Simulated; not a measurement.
# Be2I3: one candidate of a structure search, part 2 of 3

The task: take a trial cell of Be2I3 to zero force and stress.

DFT PBE, scalar-relativistic, plane waves, PAW. Earlier steps stand in the parts before.

## 3. Coarse relaxation

Input file input.yaml:

```yaml
crystal:
  lattice:
    - [5.79820427, 0.0, 0.0]
    - [-2.89910213, 5.02139219, 0.0]
    - [0.0, 0.0, 4.94332277]
  atoms:
    - { symbol: Be, position: [0.0, 0.0, 0.67714056] }
    - { symbol: Be, position: [0.0, 0.0, 0.32285944] }
    - { symbol: I, position: [0.5, 0.0, 0.0] }
    - { symbol: I, position: [0.0, 0.5, 0.0] }
    - { symbol: I, position: [0.5, 0.5, 0.0] }
basis:
  ecutwfc: 420
kpoints:
  mp_grid: { grid: [6, 6, 4] }
hamiltonian:
  xc: pbe
scf:
  occupations: { method: gaussian, width: 0.1 }
  lower_state_search: "off"
output:
  forces: true
  stress: true
  eigenvalues: true
relax:
  adjacent_minimum: "off"
  f_tol: 0.04
  max_steps: 70
  cell: { stress_tol: 0.4 }
```

Command:

```bash
dft run input.yaml --threads 1 --pin off --max-ram 2048MiB --backend cpu --events-out ev --progress --plain --runs-dir out
```

The log of the run:

```text
Warning: RAYON_NUM_THREADS=1 ignored (pool sized by the plan → 1); use --threads N
Engine: dft, aarch64-unknown-linux-gnu
Pseudopotentials: kind: paw
Pseudopotential: Be, paw, valence charge 2, recommended cutoff 420 eV (normal), Be.paw
Pseudopotential: I, paw, valence charge 17, recommended cutoff 420 eV (normal), I.paw
Functional definition: PBE
  parameter kappa = 0.804
  parameter beta = 0.06672455060314922
  exchange = pbe_x(kappa = kappa, mu = beta*pi^2/3)
  correlation = pbe_c(beta = beta)
Crystal: 5 atoms, lattice volume = 143.925 Å³
Basis set: ecut = 420 eV, 2837 PW (Γ), exchange–correlation on 80×80×72 points (8 copies of the dense FFT grid, shifted against one another)
Bands: 33, of which v1, the nominal top of the filled ones, is band 28 counted from 1 (27 counted from 0)
Symmetry: 24 space group operations
Space group: P6/mmm (ITA 191), of the structure as read, at distance tolerance 5.2e-5 Å
k-points: 21 of 144
Non-local potential: Be, projectors of the file, l = 0: 2, l = 1: 2, l = 2: 1
Non-local potential: I, projectors of the file, l = 0: 2, l = 1: 2, l = 2: 2, l = 3: 2
PAW form: soft (Blöchl's): semilocal exchange-correlation on the pseudo side does not see the compensation charge
PAW one-centre angular grid: Be, 110 points (default); XC on 64 Gauss nodes
PAW one-centre angular grid: I, 590 points (default); XC on 64 Gauss nodes
Initial density: superposition of atomic densities (neutral atoms: chi_scale 0, normalization atom), corrected by the library's trained network
Initial wavefunctions: pseudopotential atomic-orbital guess
Functional: x = pbe(κ = 0.804, μ = 0.2195149727645171), c = pbe(β = 0.06672455060314922)
SCF iter   1: F=—  HF=-22716.788228 eV  |F-HF|=—  |Δ(HF+E_count)|=         —  Δρ=4.15e-3  dr2=6.18e-2  ethr=1.77e-3  ⟨swp⟩=9.3  Hψ=3573  notcnv=0
preconditioner: auto → LDOS  [insulator: Δε(μ)=0.100 eV  Ē_g=8.131 eV  σ=0.100 eV  W_gap=0.51  n_scr=26 (ndim 8)  ℏωp=15.4 eV  f_vac=0.119  D(μ)=2.44/eV (n_scr^D=8)  ε∞_Penn≈4.6  β→1.0]
SCF iter   2: F=—  HF=-22716.781069 eV  |F-HF|=—  |Δ(HF+E_count)|=   7.16e-3  Δρ=1.11e-3  dr2=3.18e-3  ethr=1.12e-4  ⟨swp⟩=2.5  Hψ=1097  notcnv=0  defer=14
SCF iter   3: F=—  HF=-22716.780758 eV  |F-HF|=—  |Δ(HF+E_count)|=   3.10e-4  Δρ=5.36e-4  dr2=3.74e-4  ethr=5.78e-6  ⟨swp⟩=2.0  Hψ=1259  notcnv=0  defer=14
SCF iter   4: F=—  HF=-22716.780660 eV  |F-HF|=—  |Δ(HF+E_count)|=   9.84e-5  Δρ=1.01e-4  dr2=2.01e-5  ethr=6.80e-7  ⟨swp⟩=2.0  Hψ=1261  notcnv=0  defer=14
SCF iter   5: F=—  HF=-22716.780665 eV  |F-HF|=—  |Δ(HF+E_count)|=   4.98e-6  Δρ=2.39e-5  dr2=1.09e-6  ethr=3.65e-8  ⟨swp⟩=3.0  Hψ=1401  notcnv=0  defer=14
SCF iter   6: F=-22716.780665 eV  HF=-22716.780665 eV  |F-HF|=2.52e-9  |Δ(HF+E_count)|=   2.63e-7  Δρ=5.79e-6  dr2=4.16e-8  ethr=1.82e-10  ⟨swp⟩=11.1  Hψ=3438  notcnv=0
SCF 1 converged in 6 iterations: F = -22716.780665 eV  dr2 = 4.16e-8
relax step   1: F+E_penalty+E_count = -22716.78066515 eV  Δ(F+E_penalty+E_count) = +0.000e0 eV  max|allowed force component| = 4.791e0 eV/Å  Δτ_max = 0.0000 Å  P = +12.290 GPa  Ω = 143.925 Å³  (6 SCF iters, dr2 threshold 1.00e-7 eV, accepted)
Crystal: 5 atoms, lattice volume = 155.673 Å³
Basis set: ecut = 420 eV, 2999 PW (Γ), exchange–correlation on 80×80×72 points (8 copies of the dense FFT grid, shifted against one another)
Initial density: handed on by an earlier stage of this run
Initial wavefunctions: those handed on with the density
iter 1 solved again at ethr=6.97e-4 eV; its pass at ethr=3.10e-3 eV (dr2=3.83e-1 eV) is discarded
SCF iter   1: F=—  HF=-22718.776380 eV  |F-HF|=—  |Δ(HF+E_count)|=         —  Δρ=8.26e-3  dr2=3.83e-1  ethr=6.97e-4  ⟨swp⟩=1.2  Hψ=4408  notcnv=0
preconditioner: auto → LDOS  [metal: Δε(μ)=0.062 eV  Ē_g=8.118 eV  σ=0.100 eV  W_gap=0.32  n_scr=26 (ndim 8)  ℏωp=14.9 eV  f_vac=0.123  D(μ)=5.50/eV (n_scr^D=44)  β→1.0]
SCF iter   2: F=—  HF=-22718.671294 eV  |F-HF|=—  |Δ(HF+E_count)|=   1.05e-1  Δρ=4.08e-3  dr2=3.52e-2  ethr=6.97e-4  ⟨swp⟩=2.9  Hψ=941  notcnv=0
SCF iter   3: F=—  HF=-22718.685506 eV  |F-HF|=—  |Δ(HF+E_count)|=   1.42e-2  Δρ=1.08e-3  dr2=6.87e-3  ethr=6.40e-5  ⟨swp⟩=2.0  Hψ=1079  notcnv=0  defer=15
SCF iter   4: F=—  HF=-22718.684112 eV  |F-HF|=—  |Δ(HF+E_count)|=   1.39e-3  Δρ=4.26e-4  dr2=6.84e-4  ethr=1.25e-5  ⟨swp⟩=2.1  Hψ=795  notcnv=0  defer=15
SCF iter   5: F=—  HF=-22718.683998 eV  |F-HF|=—  |Δ(HF+E_count)|=   1.14e-4  Δρ=1.49e-4  dr2=3.51e-5  ethr=1.24e-6  ⟨swp⟩=2.0  Hψ=1262  notcnv=0  defer=15
SCF iter   6: F=—  HF=-22718.683992 eV  |F-HF|=—  |Δ(HF+E_count)|=   6.11e-6  Δρ=4.20e-5  dr2=2.89e-6  ethr=6.38e-8  ⟨swp⟩=2.0  Hψ=1256  notcnv=0  defer=15
SCF iter   7: F=-22718.683994 eV  HF=-22718.683993 eV  |F-HF|=4.37e-7  |Δ(HF+E_count)|=   1.18e-6  Δρ=1.89e-5  dr2=3.86e-7  ethr=9.09e-10  ⟨swp⟩=10.2  Hψ=3194  notcnv=0
SCF 2 converged in 7 iterations: F = -22718.683994 eV  dr2 = 3.86e-7
relax step   2: F+E_penalty+E_count = -22718.68399366 eV  Δ(F+E_penalty+E_count) = -1.903e0 eV  max|allowed force component| = 2.541e0 eV/Å  Δτ_max = 0.1077 Å  P = +5.237 GPa  Ω = 155.673 Å³  energy of the carried Pulay correction = -1.428e-3 eV  (7 SCF iters, dr2 threshold 5.00e-7 eV, accepted)
Crystal: 5 atoms, lattice volume = 158.139 Å³
Basis set: ecut = 420 eV, 3087 PW (Γ), exchange–correlation on 80×80×72 points (8 copies of the dense FFT grid, shifted against one another)
iter 1 solved again at ethr=2.46e-4 eV; its pass at ethr=3.10e-3 eV (dr2=1.35e-1 eV) is discarded
SCF iter   1: F=—  HF=-22719.680381 eV  |F-HF|=—  |Δ(HF+E_count)|=         —  Δρ=6.82e-3  dr2=1.36e-1  ethr=2.46e-4  ⟨swp⟩=1.0  Hψ=4393  notcnv=0
preconditioner: auto → LDOS  [metal: Δε(μ)=0.088 eV  Ē_g=7.889 eV  σ=0.100 eV  W_gap=0.40  n_scr=26 (ndim 8)  ℏωp=14.8 eV  f_vac=0.104  D(μ)=4.55/eV (n_scr^D=26)  β→1.0]
SCF iter   2: F=—  HF=-22719.654096 eV  |F-HF|=—  |Δ(HF+E_count)|=   2.63e-2  Δρ=3.83e-3  dr2=3.68e-2  ethr=2.46e-4  ⟨swp⟩=2.0  Hψ=855  notcnv=0
SCF iter   3: F=—  HF=-22719.658318 eV  |F-HF|=—  |Δ(HF+E_count)|=   4.22e-3  Δρ=1.88e-3  dr2=1.12e-2  ethr=6.70e-5  ⟨swp⟩=1.8  Hψ=735  notcnv=0
SCF iter   4: F=—  HF=-22719.657589 eV  |F-HF|=—  |Δ(HF+E_count)|=   7.30e-4  Δρ=7.90e-4  dr2=5.31e-4  ethr=2.04e-5  ⟨swp⟩=2.6  Hψ=1206  notcnv=0
SCF iter   5: F=—  HF=-22719.657723 eV  |F-HF|=—  |Δ(HF+E_count)|=   1.34e-4  Δρ=4.23e-4  dr2=1.63e-4  ethr=9.66e-7  ⟨swp⟩=2.0  Hψ=1284  notcnv=0
SCF iter   6: F=—  HF=-22719.657750 eV  |F-HF|=—  |Δ(HF+E_count)|=   2.67e-5  Δρ=1.52e-4  dr2=1.67e-5  ethr=2.96e-7  ⟨swp⟩=3.0  Hψ=1308  notcnv=0
SCF iter   7: F=—  HF=-22719.657768 eV  |F-HF|=—  |Δ(HF+E_count)|=   1.84e-5  Δρ=4.91e-5  dr2=1.78e-6  ethr=3.03e-8  ⟨swp⟩=2.0  Hψ=841  notcnv=0
SCF iter   8: F=-22719.657771 eV  HF=-22719.657771 eV  |F-HF|=1.13e-7  |Δ(HF+E_count)|=   2.64e-6  Δρ=1.24e-5  dr2=8.62e-8  ethr=9.09e-10  ⟨swp⟩=7.7  Hψ=2898  notcnv=0
SCF 3 converged in 8 iterations: F = -22719.657771 eV  dr2 = 8.62e-8
relax step   3: F+E_penalty+E_count = -22719.65777102 eV  Δ(F+E_penalty+E_count) = -9.738e-1 eV  max|allowed force component| = 1.130e0 eV/Å  Δτ_max = 0.1298 Å  P = +2.051 GPa  Ω = 158.139 Å³  energy of the carried Pulay correction = -1.713e-3 eV  (8 SCF iters, dr2 threshold 5.00e-7 eV, accepted)
Crystal: 5 atoms, lattice volume = 156.971 Å³
Basis set: ecut = 420 eV, 3063 PW (Γ), exchange–correlation on 80×80×72 points (8 copies of the dense FFT grid, shifted against one another)
iter 1 solved again at ethr=4.16e-4 eV; its pass at ethr=3.10e-3 eV (dr2=2.29e-1 eV) is discarded
SCF iter   1: F=—  HF=-22720.062013 eV  |F-HF|=—  |Δ(HF+E_count)|=         —  Δρ=8.16e-3  dr2=2.29e-1  ethr=4.16e-4  ⟨swp⟩=1.0  Hψ=4400  notcnv=0
preconditioner: auto → LDOS  [metal: Δε(μ)=0.024 eV  Ē_g=7.802 eV  σ=0.100 eV  W_gap=0.14  n_scr=32 (ndim 8)  ℏωp=14.8 eV  f_vac=0.069  D(μ)=3.12/eV (n_scr^D=20)  β→1.0]
SCF iter   2: F=—  HF=-22719.984312 eV  |F-HF|=—  |Δ(HF+E_count)|=   7.77e-2  Δρ=4.75e-3  dr2=2.11e-2  ethr=4.16e-4  ⟨swp⟩=2.0  Hψ=876  notcnv=0
SCF iter   3: F=—  HF=-22720.014495 eV  |F-HF|=—  |Δ(HF+E_count)|=   3.02e-2  Δρ=1.93e-3  dr2=6.75e-3  ethr=3.84e-5  ⟨swp⟩=2.0  Hψ=1037  notcnv=0  defer=7
SCF iter   4: F=—  HF=-22720.014725 eV  |F-HF|=—  |Δ(HF+E_count)|=   2.30e-4  Δρ=8.93e-4  dr2=4.14e-4  ethr=1.23e-5  ⟨swp⟩=1.8  Hψ=750  notcnv=0  defer=7
SCF iter   5: F=—  HF=-22720.015398 eV  |F-HF|=—  |Δ(HF+E_count)|=   6.73e-4  Δρ=4.24e-4  dr2=1.16e-4  ethr=7.52e-7  ⟨swp⟩=2.0  Hψ=1261  notcnv=0  defer=7
SCF iter   6: F=—  HF=-22720.015545 eV  |F-HF|=—  |Δ(HF+E_count)|=   1.47e-4  Δρ=1.17e-4  dr2=8.00e-6  ethr=2.11e-7  ⟨swp⟩=2.2  Hψ=1235  notcnv=0  defer=7
SCF iter   7: F=-22720.015558 eV  HF=-22720.015557 eV  |F-HF|=5.21e-7  |Δ(HF+E_count)|=   1.19e-5  Δρ=2.09e-5  dr2=2.69e-7  ethr=9.09e-10  ⟨swp⟩=7.1  Hψ=3531  notcnv=0
SCF 4 converged in 7 iterations: F = -22720.015558 eV  dr2 = 2.69e-7
relax step   4: F+E_penalty+E_count = -22720.01555767 eV  Δ(F+E_penalty+E_count) = -3.578e-1 eV  max|allowed force component| = 2.486e-1 eV/Å  Δτ_max = 0.0990 Å  P = +1.187 GPa  Ω = 156.971 Å³  energy of the carried Pulay correction = -1.579e-3 eV  (7 SCF iters, dr2 threshold 5.00e-7 eV, accepted)
Crystal: 5 atoms, lattice volume = 164.754 Å³
Basis set: ecut = 420 eV, 3207 PW (Γ), exchange–correlation on 80×80×72 points (8 copies of the dense FFT grid, shifted against one another)
iter 1 solved again at ethr=2.34e-4 eV; its pass at ethr=3.10e-3 eV (dr2=1.29e-1 eV) is discarded
SCF iter   1: F=—  HF=-22720.087775 eV  |F-HF|=—  |Δ(HF+E_count)|=         —  Δρ=3.98e-3  dr2=1.29e-1  ethr=2.34e-4  ⟨swp⟩=1.6  Hψ=4270  notcnv=0
preconditioner: auto → LDOS  [metal: Δε(μ)=0.008 eV  Ē_g=7.689 eV  σ=0.100 eV  W_gap=0.05  n_scr=32 (ndim 8)  ℏωp=14.5 eV  f_vac=0.071  D(μ)=5.36/eV (n_scr^D=44)  β→1.0]
SCF iter   2: F=—  HF=-22720.061227 eV  |F-HF|=—  |Δ(HF+E_count)|=   2.65e-2  Δρ=2.28e-3  dr2=1.25e-2  ethr=2.34e-4  ⟨swp⟩=2.1  Hψ=865  notcnv=0
SCF iter   3: F=—  HF=-22720.067153 eV  |F-HF|=—  |Δ(HF+E_count)|=   5.93e-3  Δρ=7.67e-4  dr2=1.86e-3  ethr=2.28e-5  ⟨swp⟩=2.9  Hψ=1417  notcnv=0  defer=3
SCF iter   4: F=—  HF=-22720.066864 eV  |F-HF|=—  |Δ(HF+E_count)|=   2.89e-4  Δρ=3.14e-4  dr2=3.15e-4  ethr=3.39e-6  ⟨swp⟩=2.0  Hψ=1230  notcnv=0  defer=3
SCF iter   5: F=—  HF=-22720.066856 eV  |F-HF|=—  |Δ(HF+E_count)|=   7.66e-6  Δρ=1.15e-4  dr2=1.31e-5  ethr=5.73e-7  ⟨swp⟩=2.7  Hψ=1263  notcnv=0  defer=3
SCF iter   6: F=—  HF=-22720.066868 eV  |F-HF|=—  |Δ(HF+E_count)|=   1.23e-5  Δρ=1.72e-5  dr2=8.05e-7  ethr=2.38e-8  ⟨swp⟩=2.0  Hψ=860  notcnv=0  defer=3
SCF iter   7: F=-22720.066868 eV  HF=-22720.066868 eV  |F-HF|=2.61e-8  |Δ(HF+E_count)|=   1.06e-7  Δρ=7.28e-6  dr2=5.05e-8  ethr=9.09e-10  ⟨swp⟩=7.7  Hψ=2804  notcnv=0
SCF 5 converged in 7 iterations: F = -22720.066868 eV  dr2 = 5.05e-8
relax step   5: F+E_penalty+E_count = -22720.06686829 eV  Δ(F+E_penalty+E_count) = -5.131e-2 eV  max|allowed force component| = 1.815e-2 eV/Å  Δτ_max = 0.0229 Å  P = -0.386 GPa  Ω = 164.754 Å³  energy of the carried Pulay correction = -2.457e-3 eV  (7 SCF iters, dr2 threshold 5.00e-7 eV, accepted)
Crystal: 5 atoms, lattice volume = 162.354 Å³
Basis set: ecut = 420 eV, 3111 PW (Γ), exchange–correlation on 80×80×72 points (8 copies of the dense FFT grid, shifted against one another)
iter 1 solved again at ethr=1.60e-5 eV; its pass at ethr=3.10e-3 eV (dr2=8.81e-3 eV) is discarded
SCF iter   1: F=—  HF=-22720.074752 eV  |F-HF|=—  |Δ(HF+E_count)|=         —  Δρ=1.01e-3  dr2=8.64e-3  ethr=1.60e-5  ⟨swp⟩=2.5  Hψ=4068  notcnv=0
preconditioner: auto → LDOS  [metal: Δε(μ)=0.075 eV  Ē_g=7.668 eV  σ=0.100 eV  W_gap=0.36  n_scr=32 (ndim 8)  ℏωp=14.6 eV  f_vac=0.067  D(μ)=3.48/eV (n_scr^D=26)  β→1.0]
SCF iter   2: F=—  HF=-22720.073181 eV  |F-HF|=—  |Δ(HF+E_count)|=   1.57e-3  Δρ=4.80e-4  dr2=6.23e-4  ethr=1.57e-5  ⟨swp⟩=1.9  Hψ=731  notcnv=0
SCF iter   3: F=—  HF=-22720.073246 eV  |F-HF|=—  |Δ(HF+E_count)|=   6.52e-5  Δρ=1.83e-4  dr2=1.62e-4  ethr=1.13e-6  ⟨swp⟩=2.0  Hψ=817  notcnv=0
SCF iter   4: F=—  HF=-22720.073204 eV  |F-HF|=—  |Δ(HF+E_count)|=   4.21e-5  Δρ=4.24e-5  dr2=3.28e-6  ethr=2.95e-7  ⟨swp⟩=2.2  Hψ=840  notcnv=0
SCF iter   5: F=—  HF=-22720.073205 eV  |F-HF|=—  |Δ(HF+E_count)|=   1.06e-6  Δρ=2.15e-5  dr2=5.58e-7  ethr=9.09e-10  ⟨swp⟩=8.5  Hψ=3346  notcnv=0
SCF iter   6: F=-22720.073205 eV  HF=-22720.073205 eV  |F-HF|=8.14e-8  |Δ(HF+E_count)|=   1.83e-7  Δρ=9.89e-6  dr2=7.20e-8  ethr=9.09e-10  ⟨swp⟩=4.5  Hψ=2659  notcnv=0
SCF 6 converged in 6 iterations: F = -22720.073205 eV  dr2 = 7.20e-8
relax step   6: F+E_penalty+E_count = -22720.07320507 eV  Δ(F+E_penalty+E_count) = -6.337e-3 eV  max|allowed force component| = 1.081e-2 eV/Å  Δτ_max = 0.0022 Å  P = +0.043 GPa  Ω = 162.354 Å³  energy of the carried Pulay correction = -2.191e-3 eV  (6 SCF iters, dr2 threshold 5.00e-7 eV, accepted)
Basis set: ecut = 420 eV, 3111 PW (Γ), exchange–correlation on 90×90×60 points (8 copies of the dense FFT grid, shifted against one another)
Initial wavefunctions: pseudopotential atomic-orbital guess (no wavefunctions were taken with the density)
iter 1 solved again at ethr=5.03e-6 eV; its pass at ethr=3.10e-3 eV (dr2=2.77e-3 eV) is discarded
SCF iter   1: F=—  HF=-22720.054287 eV  |F-HF|=—  |Δ(HF+E_count)|=         —  Δρ=1.56e-3  dr2=1.19e-4  ethr=5.03e-6  ⟨swp⟩=2.3  Hψ=4906  notcnv=0
preconditioner: auto → LDOS  [metal: Δε(μ)=0.075 eV  Ē_g=7.690 eV  σ=0.100 eV  W_gap=0.39  n_scr=32 (ndim 8)  ℏωp=14.6 eV  f_vac=0.070  D(μ)=3.78/eV (n_scr^D=26)  β→1.0]
SCF iter   2: F=—  HF=-22720.086558 eV  |F-HF|=—  |Δ(HF+E_count)|=   3.23e-2  Δρ=8.46e-5  dr2=2.23e-5  ethr=2.17e-7  ⟨swp⟩=3.2  Hψ=1482  notcnv=0
SCF iter   3: F=—  HF=-22720.086483 eV  |F-HF|=—  |Δ(HF+E_count)|=   7.48e-5  Δρ=3.01e-5  dr2=8.42e-7  ethr=4.05e-8  ⟨swp⟩=2.0  Hψ=1267  notcnv=0
SCF iter   4: F=—  HF=-22720.086483 eV  |F-HF|=—  |Δ(HF+E_count)|=   3.33e-7  Δρ=8.51e-6  dr2=1.37e-7  ethr=1.53e-9  ⟨swp⟩=2.0  Hψ=1265  notcnv=0
SCF iter   5: F=—  HF=-22720.086483 eV  |F-HF|=—  |Δ(HF+E_count)|=   2.50e-8  Δρ=3.04e-6  dr2=2.25e-8  ethr=2.49e-10  ⟨swp⟩=3.0  Hψ=1306  notcnv=0
SCF iter   6: F=-22720.086483 eV  HF=-22720.086483 eV  |F-HF|=2.52e-9  |Δ(HF+E_count)|=   3.19e-9  Δρ=9.83e-7  dr2=2.00e-9  ethr=5.82e-12  ⟨swp⟩=4.8  Hψ=3391  notcnv=0
SCF 7 converged in 6 iterations: F = -22720.086483 eV  dr2 = 2.00e-9
relax step   7: F+E_penalty+E_count = -22720.08648338 eV  Δ(F+E_penalty+E_count) = -1.328e-2 eV  max|allowed force component| = 1.057e-2 eV/Å  Δτ_max = 0.0000 Å  P = +0.219 GPa  Ω = 162.354 Å³  stress off target by 3.22e-1 GPa  SCF on the basis re-selected at this cell (its energy is not comparable with the rows above)  (6 SCF iters)
basis re-selected at this cell: Δ(F+E_penalty+E_count) = -1.328e-2 eV, ΔP = +0.176 GPa vs the last step (what re-selecting the basis moved, of the pressure what is left beyond the Pulay correction that the steps carried, after the strain that the cell walked since its last selection, with what the two solves' SCF thresholds leave and, on support functions, any second-order correction that the steps lacked; it is no measure of the basis error at this ecutwfc). The dense FFT grid was sized anew with the basis: this SCF ran on 45×45×30 points, the steps before it on 40×40×36, so part of this shift can come from that change (see relax.cell in the input reference). This SCF's stress stands 3.22e-1 GPa from its target on what of the cell is left free (relax.cell.stress_tol is 4.00e-1 GPa) and its largest allowed force component is 1.06e-2 eV/Å (relax.f_tol is 4.00e-2 eV/Å): within both
SCF converged after 6 iterations
Free energy (F): -22720.086483 eV
Harris-Foulkes:  -22720.086483 eV  (|F-HF|=2.52e-9)
Internal energy: -22720.067538 eV  (E = F + TS)
E sigma→0 (E₀):  -22720.077011 eV
Entropy (-TS):   -0.018945 eV (-3.789 meV/atom)
Fermi energy:    4.738795 eV
--- Per-component energies (eV) ---
  E_band       = -1217.591098
  E_kinetic    = 593.605375
  E_local      = -6857.979061  (includes V_loc(G=0)·N_el)
  E_nonlocal   = -264.696967
  E_hartree    = 3486.311197
  E_xc         = -417.287324
  E_vxc        = -418.730966  (∫ρ·V_xc dr)
  E_paw        = -14562.087957  (= ΣΔE_a)
  E_vpaw       = -1242.413668  (= ΣTr[D̂ρ^β])
  E_aug_tail   = -0.000022  (compensation charges beyond the density's cutoff)
  E_ewald      = -4697.932779
  E_smearing   = -0.018945  (= −TS)
  E_closure    = 0.000000  (closes the sum)
  Σ components = -22720.086483   (vs F -22720.086483, Δ=0.00e0)
--- Forces (eV/Å), atoms counted from 1 ---
  atom   1  Be     0.00000000     0.00000000     0.01056853
  atom   2  Be     0.00000000    -0.00000000    -0.01056853
  atom   3  I      0.00000000    -0.00000000     0.00000000
  atom   4  I     -0.00000000     0.00000000     0.00000000
  atom   5  I      0.00000000    -0.00000000     0.00000000
  max |Σ_I F_I| component: 1.73e-18 eV/Å
--- Stress (GPa, compression-positive) ---
        0.322394       0.000000       0.000000
       -0.000000       0.322394      -0.000000
        0.000000      -0.000000       0.011698
  P = ⅓ Tr σ = 0.2188 GPa (2.188 kbar)
--- Band table (eV; the first three rows and the last of 21) ---
  k-point 0: bands = ["-40.6028", "-40.5902", "-40.5902", "-40.5748", "-40.5748", "-40.5578", "-40.4667", "-40.4611", "-40.4611", "-40.3372", "-40.3372", "-40.3350", "-40.3245", "-40.3194", "-40.3194", "-8.9963", "-7.2418", "-7.2418", "-0.9485", "0.3676", "0.3676", "1.4595", "2.3325", "3.9064", "3.9064", "4.8140", "4.8854", "5.4130", "5.4130", "8.0944", "8.0944", "9.5160", "10.2974"]
  k-point 1: bands = ["-40.6028", "-40.5902", "-40.5902", "-40.5748", "-40.5748", "-40.5578", "-40.4667", "-40.4611", "-40.4611", "-40.3373", "-40.3373", "-40.3351", "-40.3244", "-40.3192", "-40.3192", "-8.9306", "-7.1854", "-7.1854", "-0.8683", "0.5041", "0.5041", "1.1556", "2.0882", "3.2844", "3.2844", "4.3468", "4.8710", "5.4966", "5.4966", "7.5823", "7.5823", "9.8079", "9.9976"]
  k-point 2: bands = ["-40.6028", "-40.5902", "-40.5902", "-40.5748", "-40.5748", "-40.5578", "-40.4667", "-40.4611", "-40.4611", "-40.3373", "-40.3373", "-40.3351", "-40.3242", "-40.3190", "-40.3190", "-8.8622", "-7.1272", "-7.1272", "-0.7842", "0.6069", "0.6545", "0.6545", "2.5372", "2.7675", "2.7675", "3.5104", "4.9296", "5.6064", "5.6064", "6.9419", "6.9419", "8.8814", "9.9639"]
  k-point 20: bands = ["-40.5955", "-40.5955", "-40.5877", "-40.5772", "-40.5673", "-40.5673", "-40.4639", "-40.4639", "-40.4611", "-40.3373", "-40.3362", "-40.3362", "-40.3217", "-40.3217", "-40.3192", "-8.1415", "-8.1415", "-7.1903", "0.4929", "1.1503", "1.1503", "1.6230", "1.6230", "2.0745", "3.2859", "3.2859", "3.5083", "4.3394", "4.6470", "8.1014", "8.1014", "8.1073", "8.1073"]
--- Relaxed structure (6 steps of the walk, 6 accepted, 1 SCFs on fresh bases) ---
  F+E_penalty+E_count = -22720.08648338 eV   max|allowed force component| = 1.057e-2 eV/Å   (the final SCF, on the basis selected at the relaxed cell)
  cell:  # Å, volume = 162.3536 Å³
    - [6.579485891341255, -3.2757278985515298e-9, -5.9664108280941653e-33]
    - [-3.289742942833764, 5.698001927380691, 5.935813037231176e-33]
    - [-3.875603139254728e-33, 2.9067023544410462e-33, 4.3305938863766436]
  atoms:
    - { symbol: Be, position: [-2.3336521465309178e-35, -4.3628245474266255e-35, 0.749366710979528] }
    - { symbol: Be, position: [6.675351527742071e-35, 2.029592375093273e-35, 0.25063328902047205] }
    - { symbol: I, position: [0.5, -5.169878828456423e-26, 3.8310893301850396e-35] }
    - { symbol: I, position: [2.7755575615628914e-17, 0.5, 6.103769441311773e-35] }
    - { symbol: I, position: [0.5, 0.5000000000000001, -8.506316987360043e-35] }
```

Run time: 51 s. Hardware: 1 thread of Arm Neoverse V1, shared host; peak memory 0.42 GiB.

Relaxation path:

```csv
step,energy from step 1 (eV/cell),largest force component (eV/Å),pressure (GPa),volume (Å³)
1,0.0000,4.7906,12.29,143.93
2,-1.9033,2.5414,5.24,155.67
3,-2.8771,1.1302,2.05,158.14
4,-3.2349,0.2487,1.19,156.97
5,-3.2862,0.0181,-0.39,164.75
6,-3.2925,0.0108,0.04,162.35
7,-3.3058,0.0106,0.22,162.35
```

Step 1 is the start. Step 7 repeats the geometry before it on a plane-wave basis chosen anew for that cell, so its energy need not be comparable with the rows above.

|  | before | after | change |
| --- | --- | --- | --- |
| a (Å) | 5.798 | 6.579 | +13.5 % |
| b (Å) | 5.798 | 6.579 | +13.5 % |
| c (Å) | 4.943 | 4.331 | -12.4 % |
| volume (Å³/atom) | 28.79 | 32.47 | +12.8 % |
| shortest distance (Å) | 1.751 | 2.160 | +23.3 % |
| space group (0.01 Å) | P6/mmm | P6/mmm | same |

The run keeps the 24 symmetry operations of the start, so it could not have lowered the symmetry.

(Continued in part 3 of 3.)
